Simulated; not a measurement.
# Nb2As: one candidate structure, part 3 of 4

Aim: relax Nb2As from this start, Cu2Sb type (P4/nmm, No. 129), and see where it ends.

DFT PBE, scalar-relativistic, plane waves, PAW.

**4. Full relaxation**

Input file input.yaml:

```yaml
crystal:
  lattice:
    - [3.7968969908, 0.0, 0.0]
    - [0.0, 3.7968969908, 0.0]
    - [0.0, 0.0, 7.1943741155]
  atoms:
    - { symbol: Nb, position: [0.0, 0.0, 0.0] }
    - { symbol: Nb, position: [0.5, 0.5, 0.0] }
    - { symbol: Nb, position: [0.0, 0.5, 0.3491933606] }
    - { symbol: Nb, position: [0.5, 0.0, 0.6508066394] }
    - { symbol: As, position: [0.0, 0.5, 0.7193832188] }
    - { symbol: As, position: [0.5, 0.0, 0.2806167812] }
basis:
  ecutwfc: 420
kpoints:
  mp_grid: { grid: [10, 10, 6] }
hamiltonian:
  xc: pbe
scf:
  occupations: { method: gaussian, width: 0.1 }
output:
  forces: true
  stress: true
  eigenvalues: true
relax:
  adjacent_minimum: "off"
  f_tol: 0.01
  max_steps: 80
  cell: { stress_tol: 0.05 }
```

The run is started by

```console
> dft run input.yaml --threads 1 --pin off --max-ram 2560MiB --backend cpu --events-out ev --progress --plain --runs-dir out
```

The log of the run:

```text
Warning: RAYON_NUM_THREADS=1 ignored (pool sized by the plan → 1); use --threads N
Engine: dft, aarch64-unknown-linux-gnu
Pseudopotentials: kind: paw
Pseudopotential: Nb, paw, valence charge 13, recommended cutoff 420 eV (normal), Nb.paw
Pseudopotential: As, paw, valence charge 15, recommended cutoff 420 eV (normal), As.paw
Functional definition: PBE
  parameter kappa = 0.804
  parameter beta = 0.06672455060314922
  exchange = pbe_x(kappa = kappa, mu = beta*pi^2/3)
  correlation = pbe_c(beta = beta)
Crystal: 6 atoms, lattice volume = 103.717 Å³
Basis set: ecut = 420 eV, 2017 PW (Γ), exchange–correlation on 54×54×100 points (8 copies of the dense FFT grid, shifted against one another)
Bands: 50, of which v1, the nominal top of the filled ones, is band 41 counted from 1 (40 counted from 0)
Symmetry: 16 space group operations
Space group: P4/nmm (ITA 129), of the structure as read, at distance tolerance 4.7e-5 Å
k-points: 84 of 600
Non-local potential: Nb, projectors of the file, l = 0: 3, l = 1: 2, l = 2: 2, l = 3: 1
Non-local potential: As, projectors of the file, l = 0: 2, l = 1: 2, l = 2: 3, l = 3: 1
PAW form: soft (Blöchl's): semilocal exchange-correlation on the pseudo side does not see the compensation charge
PAW one-centre angular grid: Nb, 590 points (default); XC on 64 Gauss nodes
PAW one-centre angular grid: As, 590 points (default); XC on 64 Gauss nodes
Initial density: superposition of atomic densities (neutral atoms: chi_scale 0, normalization atom), corrected by the library's trained network
Initial wavefunctions: pseudopotential atomic-orbital guess
Functional: x = pbe(κ = 0.804, μ = 0.2195149727645171), c = pbe(β = 0.06672455060314922)
SCF iter   1: F=—  HF=-27924.005118 eV  |F-HF|=—  |Δ(HF+E_count)|=         —  Δρ=7.75e-3  dr2=2.44e-1  ethr=1.77e-3  ⟨swp⟩=5.7  Hψ=15506  notcnv=0
preconditioner: auto → Kerker (q_TF=auto, 2.624 Å⁻¹)  [metal: Δε(μ)=0.005 eV  Ē_g=5.949 eV  σ=0.100 eV  W_gap=0.03  n_scr=38 (ndim 8)  ℏωp=20.0 eV  f_vac=0.000  D(μ)=4.31/eV (n_scr^D=38)]
SCF iter   2: F=—  HF=-27923.990029 eV  |F-HF|=—  |Δ(HF+E_count)|=   1.51e-2  Δρ=4.28e-3  dr2=8.10e-2  ethr=2.98e-4  ⟨swp⟩=1.0  Hψ=4872  notcnv=0  defer=2
SCF iter   3: F=—  HF=-27923.983567 eV  |F-HF|=—  |Δ(HF+E_count)|=   6.46e-3  Δρ=5.94e-4  dr2=7.99e-4  ethr=9.87e-5  ⟨swp⟩=2.0  Hψ=4438  notcnv=0  defer=2
SCF iter   4: F=—  HF=-27923.983438 eV  |F-HF|=—  |Δ(HF+E_count)|=   1.29e-4  Δρ=1.58e-4  dr2=1.29e-4  ethr=9.75e-7  ⟨swp⟩=2.0  Hψ=7080  notcnv=0  defer=2
SCF iter   5: F=—  HF=-27923.983392 eV  |F-HF|=—  |Δ(HF+E_count)|=   4.62e-5  Δρ=8.55e-5  dr2=2.67e-5  ethr=1.57e-7  ⟨swp⟩=2.0  Hψ=6749  notcnv=0  defer=2
SCF iter   6: F=—  HF=-27923.983397 eV  |F-HF|=—  |Δ(HF+E_count)|=   4.79e-6  Δρ=3.37e-5  dr2=2.01e-6  ethr=3.25e-8  ⟨swp⟩=2.2  Hψ=7160  notcnv=0  defer=2
SCF iter   7: F=-27923.983396 eV  HF=-27923.983396 eV  |F-HF|=1.71e-8  |Δ(HF+E_count)|=   3.59e-7  Δρ=6.95e-6  dr2=6.20e-8  ethr=1.22e-10  ⟨swp⟩=7.2  Hψ=17735  notcnv=0
SCF 1 converged in 7 iterations: F = -27923.983396 eV  dr2 = 6.20e-8
relax step   1: F+E_penalty+E_count = -27923.98339645 eV  Δ(F+E_penalty+E_count) = +0.000e0 eV  max|allowed force component| = 1.851e-1 eV/Å  Δτ_max = 0.0000 Å  P = -0.037 GPa  Ω = 103.717 Å³  (7 SCF iters, dr2 threshold 1.00e-7 eV, accepted)
Crystal: 6 atoms, lattice volume = 103.910 Å³
Basis set: ecut = 420 eV, 2033 PW (Γ), exchange–correlation on 54×54×100 points (8 copies of the dense FFT grid, shifted against one another)
Initial density: handed on by an earlier stage of this run
Initial wavefunctions: those handed on with the density
iter 1 solved again at ethr=3.33e-4 eV; its pass at ethr=3.10e-3 eV (dr2=2.73e-1 eV) is discarded
SCF iter   1: F=—  HF=-27923.990669 eV  |F-HF|=—  |Δ(HF+E_count)|=         —  Δρ=6.81e-3  dr2=2.78e-1  ethr=3.33e-4  ⟨swp⟩=1.0  Hψ=15773  notcnv=0
preconditioner: auto → Kerker (q_TF=auto, 2.623 Å⁻¹)  [metal: Δε(μ)=0.008 eV  Ē_g=5.942 eV  σ=0.100 eV  W_gap=0.04  n_scr=38 (ndim 8)  ℏωp=20.0 eV  f_vac=0.000  D(μ)=5.01/eV (n_scr^D=46)]
SCF iter   2: F=—  HF=-27923.975914 eV  |F-HF|=—  |Δ(HF+E_count)|=   1.48e-2  Δρ=4.09e-3  dr2=1.11e-1  ethr=3.33e-4  ⟨swp⟩=1.0  Hψ=4200  notcnv=0
SCF iter   3: F=—  HF=-27923.965198 eV  |F-HF|=—  |Δ(HF+E_count)|=   1.07e-2  Δρ=6.80e-4  dr2=1.74e-3  ethr=1.36e-4  ⟨swp⟩=1.8  Hψ=4514  notcnv=0
SCF iter   4: F=—  HF=-27923.964956 eV  |F-HF|=—  |Δ(HF+E_count)|=   2.42e-4  Δρ=2.04e-4  dr2=6.40e-5  ethr=2.12e-6  ⟨swp⟩=2.9  Hψ=7628  notcnv=0
SCF iter   5: F=—  HF=-27923.964930 eV  |F-HF|=—  |Δ(HF+E_count)|=   2.57e-5  Δρ=9.53e-5  dr2=1.21e-5  ethr=7.80e-8  ⟨swp⟩=2.0  Hψ=7254  notcnv=0
SCF iter   6: F=—  HF=-27923.964924 eV  |F-HF|=—  |Δ(HF+E_count)|=   6.12e-6  Δρ=3.34e-5  dr2=1.58e-6  ethr=1.48e-8  ⟨swp⟩=2.0  Hψ=7220  notcnv=0
SCF iter   7: F=-27923.964924 eV  HF=-27923.964924 eV  |F-HF|=8.64e-9  |Δ(HF+E_count)|=   1.63e-7  Δρ=7.23e-6  dr2=5.96e-8  ethr=7.32e-10  ⟨swp⟩=5.5  Hψ=15053  notcnv=0
the search or the solves at the SCF's close seem to have found levels that the self-consistency loop had missed (the run counts 2). By its estimate they hold under 1e-12 electrons; where the run keeps them, the occupations were computed again with them
SCF 2 converged in 7 iterations: F = -27923.964924 eV  dr2 = 5.96e-8
relax step   2: F+E_penalty+E_count = -27923.96492387 eV  Δ(F+E_penalty+E_count) = +1.847e-2 eV  max|allowed force component| = 4.816e-1 eV/Å  Δτ_max = 0.0584 Å  P = -0.526 GPa  Ω = 103.910 Å³  energy of the carried Pulay correction = -3.562e-5 eV  (7 SCF iters, dr2 threshold 6.00e-7 eV, rejected (line search))
Crystal: 6 atoms, lattice volume = 103.576 Å³
Basis set: ecut = 420 eV, 2031 PW (Γ), exchange–correlation on 54×54×100 points (8 copies of the dense FFT grid, shifted against one another)
iter 1 solved again at ethr=1.77e-4 eV; its pass at ethr=3.10e-3 eV (dr2=1.46e-1 eV) is discarded
SCF iter   1: F=—  HF=-27924.002070 eV  |F-HF|=—  |Δ(HF+E_count)|=         —  Δρ=5.01e-3  dr2=1.44e-1  ethr=1.77e-4  ⟨swp⟩=1.0  Hψ=14935  notcnv=0
preconditioner: auto → Kerker (q_TF=auto, 2.624 Å⁻¹)  [metal: Δε(μ)=0.008 eV  Ē_g=5.961 eV  σ=0.100 eV  W_gap=0.04  n_scr=36 (ndim 8)  ℏωp=20.0 eV  f_vac=0.000  D(μ)=4.27/eV (n_scr^D=38)]
SCF iter   2: F=—  HF=-27923.994195 eV  |F-HF|=—  |Δ(HF+E_count)|=   7.87e-3  Δρ=3.00e-3  dr2=5.77e-2  ethr=1.76e-4  ⟨swp⟩=1.0  Hψ=4200  notcnv=0
SCF iter   3: F=—  HF=-27923.988478 eV  |F-HF|=—  |Δ(HF+E_count)|=   5.72e-3  Δρ=5.34e-4  dr2=8.32e-4  ethr=7.04e-5  ⟨swp⟩=1.9  Hψ=4548  notcnv=0
SCF iter   4: F=—  HF=-27923.988340 eV  |F-HF|=—  |Δ(HF+E_count)|=   1.38e-4  Δρ=1.47e-4  dr2=4.89e-5  ethr=1.02e-6  ⟨swp⟩=3.0  Hψ=7755  notcnv=0
SCF iter   5: F=—  HF=-27923.988326 eV  |F-HF|=—  |Δ(HF+E_count)|=   1.39e-5  Δρ=6.93e-5  dr2=7.86e-6  ethr=5.96e-8  ⟨swp⟩=2.0  Hψ=7192  notcnv=0
SCF iter   6: F=—  HF=-27923.988322 eV  |F-HF|=—  |Δ(HF+E_count)|=   3.66e-6  Δρ=2.44e-5  dr2=6.37e-7  ethr=9.59e-9  ⟨swp⟩=2.0  Hψ=7289  notcnv=0
SCF iter   7: F=—  HF=-27923.988323 eV  |F-HF|=—  |Δ(HF+E_count)|=   5.16e-7  Δρ=6.45e-6  dr2=3.92e-8  ethr=7.76e-10  ⟨swp⟩=2.0  Hψ=5216  notcnv=0
SCF iter   8: F=—  HF=-27923.988323 eV  |F-HF|=—  |Δ(HF+E_count)|=   1.71e-9  Δρ=1.29e-6  dr2=1.47e-9  ethr=4.78e-11  ⟨swp⟩=2.0  Hψ=5307  notcnv=0
SCF iter   9: F=—  HF=-27923.988323 eV  |F-HF|=—  |Δ(HF+E_count)|=  4.33e-10  Δρ=2.85e-7  dr2=9.31e-11  ethr=1.80e-12  ⟨swp⟩=2.0  Hψ=5256  notcnv=0
SCF iter  10: F=-27923.988323 eV  HF=-27923.988323 eV  |F-HF|=3.64e-12  |Δ(HF+E_count)|=  7.28e-12  Δρ=6.42e-8  dr2=4.16e-12  ethr=1.00e-12  ⟨swp⟩=4.3  Hψ=13377  notcnv=0
the search or the solves at the SCF's close seem to have found levels that the self-consistency loop had missed (the run counts 4). By its estimate they hold under 1e-12 electrons; where the run keeps them, the occupations were computed again with them
SCF 3 converged in 10 iterations: F = -27923.988323 eV  dr2 = 4.16e-12
relax step   3: F+E_penalty+E_count = -27923.98832267 eV  Δ(F+E_penalty+E_count) = -4.926e-3 eV  max|allowed force component| = 3.657e-3 eV/Å  Δτ_max = 0.0156 Å  P = +0.171 GPa  Ω = 103.576 Å³  energy of the carried Pulay correction = +2.599e-5 eV  (10 SCF iters, accepted)
Crystal: 6 atoms, lattice volume = 103.704 Å³
iter 1 solved again at ethr=1.32e-7 eV; its pass at ethr=3.10e-3 eV (dr2=1.08e-4 eV) is discarded
SCF iter   1: F=—  HF=-27923.988349 eV  |F-HF|=—  |Δ(HF+E_count)|=         —  Δρ=1.32e-4  dr2=1.10e-4  ethr=1.32e-7  ⟨swp⟩=1.1  Hψ=13847  notcnv=0
preconditioner: auto → Kerker (q_TF=auto, 2.624 Å⁻¹)  [metal: Δε(μ)=0.012 eV  Ē_g=5.957 eV  σ=0.100 eV  W_gap=0.07  n_scr=36 (ndim 8)  ℏωp=20.0 eV  f_vac=0.000  D(μ)=4.46/eV (n_scr^D=38)]
SCF iter   2: F=—  HF=-27923.988347 eV  |F-HF|=—  |Δ(HF+E_count)|=   2.20e-6  Δρ=7.36e-5  dr2=3.91e-5  ethr=1.32e-7  ⟨swp⟩=1.0  Hψ=4200  notcnv=0
SCF iter   3: F=—  HF=-27923.988347 eV  |F-HF|=—  |Δ(HF+E_count)|=   6.12e-7  Δρ=1.15e-5  dr2=5.47e-7  ethr=4.77e-8  ⟨swp⟩=1.7  Hψ=4335  notcnv=0
iter 4 did not close the SCF: its close was put off for the readings that it lacked (scf_convergence_deferred on its scf_iter line)
SCF iter   4: F=-27923.988347 eV  HF=-27923.988347 eV  |F-HF|=7.71e-8  |Δ(HF+E_count)|=   6.58e-8  Δρ=3.66e-6  dr2=4.00e-8  ethr=6.68e-10  ⟨swp⟩=2.0  Hψ=7289  notcnv=0
iter 5 did not close the SCF: its close was put off for the readings that it lacked (scf_convergence_deferred on its scf_iter line)
SCF iter   5: F=-27923.988347 eV  HF=-27923.988347 eV  |F-HF|=4.52e-9  |Δ(HF+E_count)|=   2.84e-8  Δρ=2.11e-6  dr2=7.57e-9  ethr=4.88e-11  ⟨swp⟩=2.0  Hψ=7214  notcnv=0
SCF iter   6: F=-27923.988347 eV  HF=-27923.988347 eV  |F-HF|=1.53e-10  |Δ(HF+E_count)|=   1.58e-9  Δρ=5.70e-7  dr2=3.99e-10  ethr=9.23e-12  ⟨swp⟩=2.0  Hψ=11771  notcnv=0
SCF 4 converged in 6 iterations: F = -27923.988347 eV  dr2 = 3.99e-10
relax step   4: F+E_penalty+E_count = -27923.98834730 eV  Δ(F+E_penalty+E_count) = -2.463e-5 eV  max|allowed force component| = 3.343e-3 eV/Å  Δτ_max = 0.0001 Å  P = -0.049 GPa  Ω = 103.704 Å³  energy of the carried Pulay correction = +2.446e-6 eV  (6 SCF iters, dr2 threshold 8.24e-8 eV, accepted)
Crystal: 6 atoms, lattice volume = 103.677 Å³
iter 1 solved again at ethr=2.53e-8 eV; its pass at ethr=3.10e-3 eV (dr2=2.07e-5 eV) is discarded
SCF iter   1: F=—  HF=-27923.988354 eV  |F-HF|=—  |Δ(HF+E_count)|=         —  Δρ=5.90e-5  dr2=2.07e-5  ethr=2.53e-8  ⟨swp⟩=2.9  Hψ=16704  notcnv=0
preconditioner: auto → Kerker (q_TF=auto, 2.624 Å⁻¹)  [metal: Δε(μ)=0.012 eV  Ē_g=5.959 eV  σ=0.100 eV  W_gap=0.07  n_scr=36 (ndim 8)  ℏωp=20.0 eV  f_vac=0.000  D(μ)=4.45/eV (n_scr^D=38)]
SCF iter   2: F=—  HF=-27923.988360 eV  |F-HF|=—  |Δ(HF+E_count)|=   6.75e-6  Δρ=3.38e-5  dr2=7.54e-6  ethr=2.52e-8  ⟨swp⟩=1.0  Hψ=4200  notcnv=0
SCF iter   3: F=—  HF=-27923.988360 eV  |F-HF|=—  |Δ(HF+E_count)|=   3.86e-7  Δρ=5.56e-6  dr2=1.52e-7  ethr=9.19e-9  ⟨swp⟩=1.7  Hψ=4346  notcnv=0
iter 4 did not close the SCF: its close was put off for the readings that it lacked (scf_convergence_deferred on its scf_iter line)
SCF iter   4: F=-27923.988360 eV  HF=-27923.988360 eV  |F-HF|=5.72e-9  |Δ(HF+E_count)|=   3.69e-8  Δρ=1.60e-6  dr2=6.51e-9  ethr=1.86e-10  ⟨swp⟩=2.0  Hψ=5090  notcnv=0
iter 5 did not close the SCF: its close was put off for the readings that it lacked (scf_convergence_deferred on its scf_iter line)
SCF iter   5: F=-27923.988360 eV  HF=-27923.988360 eV  |F-HF|=2.28e-9  |Δ(HF+E_count)|=   1.20e-9  Δρ=6.97e-7  dr2=7.17e-10  ethr=7.93e-12  ⟨swp⟩=2.0  Hψ=7311  notcnv=0
SCF iter   6: F=-27923.988360 eV  HF=-27923.988360 eV  |F-HF|=2.18e-11  |Δ(HF+E_count)|=   1.04e-9  Δρ=2.95e-7  dr2=8.94e-11  ethr=1.00e-12  ⟨swp⟩=1.2  Hψ=11847  notcnv=0
SCF 5 converged in 6 iterations: F = -27923.988360 eV  dr2 = 8.94e-11
relax step   5: F+E_penalty+E_count = -27923.98836007 eV  Δ(F+E_penalty+E_count) = -1.277e-5 eV  max|allowed force component| = 1.946e-4 eV/Å  Δτ_max = 0.0003 Å  P = +0.000 GPa  Ω = 103.677 Å³  energy of the carried Pulay correction = +7.343e-6 eV  (6 SCF iters, dr2 threshold 1.77e-8 eV, accepted)
Basis set: ecut = 420 eV, 2031 PW (Γ), exchange–correlation on 54×54×96 points (8 copies of the dense FFT grid, shifted against one another)
Initial wavefunctions: pseudopotential atomic-orbital guess (no wavefunctions were taken with the density)
iter 1 solved again at ethr=1.11e-8 eV; its pass at ethr=3.10e-3 eV (dr2=9.11e-6 eV) is discarded
SCF iter   1: F=—  HF=-27923.988299 eV  |F-HF|=—  |Δ(HF+E_count)|=         —  Δρ=8.62e-6  dr2=3.49e-9  ethr=1.11e-8  ⟨swp⟩=3.2  Hψ=27519  notcnv=0
SCF iter   2: F=—  HF=-27923.988348 eV  |F-HF|=—  |Δ(HF+E_count)|=   4.87e-5  Δρ=4.30e-6  dr2=8.13e-10  ethr=4.25e-12  ⟨swp⟩=2.2  Hψ=7761  notcnv=0
iter 3 did not close the SCF: its close was put off for the readings that it lacked (scf_convergence_deferred on its scf_iter line)
SCF iter   3: F=-27923.988348 eV  HF=-27923.988348 eV  |F-HF|=4.80e-10  |Δ(HF+E_count)|=   4.37e-8  Δρ=5.17e-7  dr2=2.46e-11  ethr=1.00e-12  ⟨swp⟩=2.1  Hψ=5924  notcnv=0
iter 4 did not close the SCF: its close was put off for the readings that it lacked (scf_convergence_deferred on its scf_iter line)
SCF iter   4: F=-27923.988348 eV  HF=-27923.988348 eV  |F-HF|=3.64e-12  |Δ(HF+E_count)|=  4.95e-10  Δρ=1.08e-7  dr2=4.35e-12  ethr=1.00e-12  ⟨swp⟩=1.0  Hψ=4200  notcnv=0
iter 5 did not close the SCF: its close was put off for the readings that it lacked (scf_convergence_deferred on its scf_iter line)
SCF iter   5: F=-27923.988348 eV  HF=-27923.988348 eV  |F-HF|=0.00e0  |Δ(HF+E_count)|=  3.64e-12  Δρ=4.01e-8  dr2=8.43e-13  ethr=1.00e-12  ⟨swp⟩=1.0  Hψ=4200  notcnv=0
iter 6 did not close the SCF: its close was put off for the readings that it lacked (scf_convergence_deferred on its scf_iter line)
SCF iter   6: F=-27923.988348 eV  HF=-27923.988348 eV  |F-HF|=0.00e0  |Δ(HF+E_count)|=    0.00e0  Δρ=7.81e-9  dr2=8.62e-14  ethr=1.00e-12  ⟨swp⟩=1.0  Hψ=4200  notcnv=0
SCF iter   7: F=-27923.988348 eV  HF=-27923.988348 eV  |F-HF|=0.00e0  |Δ(HF+E_count)|=  3.64e-12  Δρ=2.07e-9  dr2=6.44e-15  ethr=1.00e-12  ⟨swp⟩=1.5  Hψ=8861  notcnv=0
SCF 6 converged in 7 iterations: F = -27923.988348 eV  dr2 = 6.44e-15
relax step   6: F+E_penalty+E_count = -27923.98834775 eV  Δ(F+E_penalty+E_count) = +1.232e-5 eV  max|allowed force component| = 2.014e-4 eV/Å  Δτ_max = 0.0000 Å  P = +0.000 GPa  Ω = 103.677 Å³  stress off target by 8.24e-3 GPa  SCF on the basis re-selected at this cell (its energy is not comparable with the rows above)  (7 SCF iters)
basis re-selected at this cell: Δ(F+E_penalty+E_count) = +1.232e-5 eV, ΔP = +0.000 GPa vs the last step (what re-selecting the basis moved, of the pressure what is left beyond the Pulay correction that the steps carried, after the strain that the cell walked since its last selection, with what the two solves' SCF thresholds leave and, on support functions, any second-order correction that the steps lacked; it is no measure of the basis error at this ecutwfc). The dense FFT grid was sized anew with the basis: this SCF ran on 27×27×48 points, the steps before it on 27×27×50, so part of this shift can come from that change (see relax.cell in the input reference). This SCF's stress stands 8.24e-3 GPa from its target on what of the cell is left free (relax.cell.stress_tol is 5.00e-2 GPa) and its largest allowed force component is 2.01e-4 eV/Å (relax.f_tol is 1.00e-2 eV/Å): within both
SCF converged after 7 iterations
Free energy (F): -27923.988348 eV
Harris-Foulkes:  -27923.988348 eV  (|F-HF|=0.00e0)
Internal energy: -27923.966084 eV  (E = F + TS)
E sigma→0 (E₀):  -27923.977216 eV
Entropy (-TS):   -0.022264 eV (-3.711 meV/atom)
Fermi energy:    17.800391 eV
--- Per-component energies (eV) ---
  E_band       = -580.623657
  E_kinetic    = 1790.596734
  E_local      = -5693.010945  (includes V_loc(G=0)·N_el)
  E_nonlocal   = -857.493710
  E_hartree    = 2582.831895
  E_xc         = -863.067319
  E_vxc        = -1014.225308  (∫ρ·V_xc dr)
  E_paw        = -15968.293843  (= ΣΔE_a)
  E_vpaw       = 27.845740  (= ΣTr[D̂ρ^β])
  E_aug_tail   = 0.000045  (compensation charges beyond the density's cutoff)
  E_ewald      = -8915.528941
  E_smearing   = -0.022264  (= −TS)
  E_closure    = -0.000000  (closes the sum)
  Σ components = -27923.988348   (vs F -27923.988348, Δ=0.00e0)
--- Forces (eV/Å), atoms counted from 1 ---
  atom   1  Nb     0.00000000     0.00000000    -0.00000000
  atom   2  Nb     0.00000000     0.00000000     0.00000000
  atom   3  Nb     0.00000000     0.00000000    -0.00014490
  atom   4  Nb     0.00000000     0.00000000     0.00014490
  atom   5  As     0.00000000     0.00000000    -0.00020135
  atom   6  As     0.00000000     0.00000000     0.00020135
  max |Σ_I F_I| component: 0.00e0 eV/Å
--- Stress (GPa, compression-positive) ---
        0.004249       0.000000       0.000000
        0.000000       0.004249       0.000000
        0.000000       0.000000      -0.008243
  P = ⅓ Tr σ = 0.0001 GPa (0.001 kbar)
--- Band table (eV; the first three rows and the last of 84) ---
  k-point 0: bands = ["-37.5983", "-37.5727", "-37.1356", "-36.7207", "-18.3684", "-18.3676", "-18.3674", "-18.3641", "-18.3615", "-18.3615", "-18.3597", "-18.3589", "-18.3589", "-18.3580", "-13.8196", "-13.8196", "-13.6849", "-13.6681", "-13.6681", "-13.6579", "-13.6579", "-13.6104", "-13.1829", "-12.9328", "-12.3886", "-12.3886", "4.7651", "5.6352", "11.7318", "12.6220", "13.6531", "13.6531", "14.5208", "14.6056", "14.6405", "15.1562", "15.8196", "15.8196", "16.4532", "16.9484", "16.9484", "17.3821", "17.8274", "18.2267", "19.4046", "19.5000", "19.5000", "19.8283", "20.5090", "20.5090"]
  k-point 1: bands = ["-37.5978", "-37.5733", "-37.1356", "-36.7207", "-18.3684", "-18.3676", "-18.3674", "-18.3640", "-18.3613", "-18.3613", "-18.3597", "-18.3591", "-18.3591", "-18.3579", "-13.8138", "-13.8138", "-13.7081", "-13.6956", "-13.6956", "-13.6361", "-13.6361", "-13.5787", "-13.1919", "-12.9328", "-12.3886", "-12.3886", "4.8231", "5.5790", "11.6868", "12.4612", "13.7005", "13.7005", "14.6440", "14.6571", "14.6775", "15.3386", "15.7322", "15.7322", "16.2765", "16.8987", "16.8987", "17.3409", "17.8803", "18.2712", "19.5081", "19.7243", "19.7243", "19.8751", "19.8751", "20.0184"]
  k-point 2: bands = ["-37.5966", "-37.5745", "-37.1355", "-36.7207", "-18.3686", "-18.3676", "-18.3674", "-18.3638", "-18.3609", "-18.3609", "-18.3598", "-18.3595", "-18.3595", "-18.3578", "-13.7980", "-13.7980", "-13.7353", "-13.7285", "-13.7285", "-13.6191", "-13.6191", "-13.5322", "-13.2118", "-12.9328", "-12.3887", "-12.3887", "4.9820", "5.4230", "11.6614", "12.1188", "13.8094", "13.8094", "14.6512", "14.8715", "15.0009", "15.5258", "15.5258", "15.5711", "15.9006", "16.8609", "16.8609", "17.2682", "18.0546", "18.3507", "19.3846", "19.3846", "19.7878", "20.1806", "20.1806", "20.3851"]
  k-point 83: bands = ["-37.5784", "-37.5784", "-36.9252", "-36.9252", "-18.3691", "-18.3691", "-18.3646", "-18.3646", "-18.3631", "-18.3631", "-18.3582", "-18.3582", "-18.3539", "-18.3539", "-14.0190", "-14.0190", "-13.8528", "-13.8528", "-13.7080", "-13.7080", "-13.5079", "-13.5079", "-13.0951", "-13.0951", "-12.2391", "-12.2391", "5.9384", "5.9384", "12.3560", "12.3560", "13.4297", "13.4297", "13.5924", "13.5924", "15.5134", "15.5134", "15.6441", "15.6441", "15.7706", "15.7706", "18.8620", "18.8620", "19.1021", "19.1021", "19.2767", "19.2767", "20.5356", "20.5356", "20.7376", "20.7376"]
--- Relaxed structure (5 steps of the walk, 4 accepted, 1 SCFs on fresh bases) ---
  F+E_penalty+E_count = -27923.98834775 eV   max|allowed force component| = 2.014e-4 eV/Å   (the final SCF, on the basis selected at the relaxed cell)
  cell:  # Å, volume = 103.6774 Å³
    - [3.800867577749775, -1.945490424857564e-35, 0.0]
    - [-1.945490424857564e-35, 3.800867577749775, 0.0]
    - [0.0, 0.0, 7.176597231536219]
  atoms:
    - { symbol: Nb, position: [-4.821401634324726e-36, 5.345646503810378e-37, 4.0154916469479137e-35] }
    - { symbol: Nb, position: [0.5, 0.5, 0.0] }
    - { symbol: Nb, position: [2.9060503001409317e-36, 0.5, 0.35132325390497554] }
    - { symbol: Nb, position: [0.5, 5.345646503810378e-37, 0.6486767460950243] }
    - { symbol: As, position: [2.1134911273752232e-36, 0.5, 0.7209833383922154] }
    - { symbol: As, position: [0.5, 5.345646503810378e-37, 0.2790166616077846] }
```

Run time: 2.6 min. Hardware: 1 thread of Arm Neoverse V1, shared host; peak memory 0.59 GiB.

The steps of the relaxation:

| step | E - E(step 1) (eV/cell) | largest force component (eV/Å) | pressure (GPa) | volume (Å³) |
| --- | --- | --- | --- | --- |
| 1 | 0.0000 | 0.1851 | -0.04 | 103.72 |
| 2 | 0.0185 | 0.4816 | -0.53 | 103.91 |
| 3 | -0.0049 | 0.0037 | 0.17 | 103.58 |
| 4 | -0.0050 | 0.0033 | -0.05 | 103.70 |
| 5 | -0.0050 | 0.0002 | 0.00 | 103.68 |
| 6 | -0.0050 | 0.0002 | 0.00 | 103.68 |

Step 1 is the start. Step 6 repeats the geometry before it on a plane-wave basis chosen anew for that cell, so its energy need not be comparable with the rows above. Step 2 was tried and not accepted.

|  | before | after | change |
| --- | --- | --- | --- |
| a (Å) | 3.797 | 3.801 | +0.1 % |
| b (Å) | 3.797 | 3.801 | +0.1 % |
| c (Å) | 7.194 | 7.177 | -0.2 % |
| volume (Å³/atom) | 17.29 | 17.28 | 0.0 % |
| shortest distance (Å) | 2.663 | 2.653 | -0.4 % |
| space group (0.01 Å) | P4/nmm | P4/nmm | same |

Forces and stress were held to the start's 16 operations: a distortion of lower symmetry was not tested.

(Part 3 of 4 ends here.)
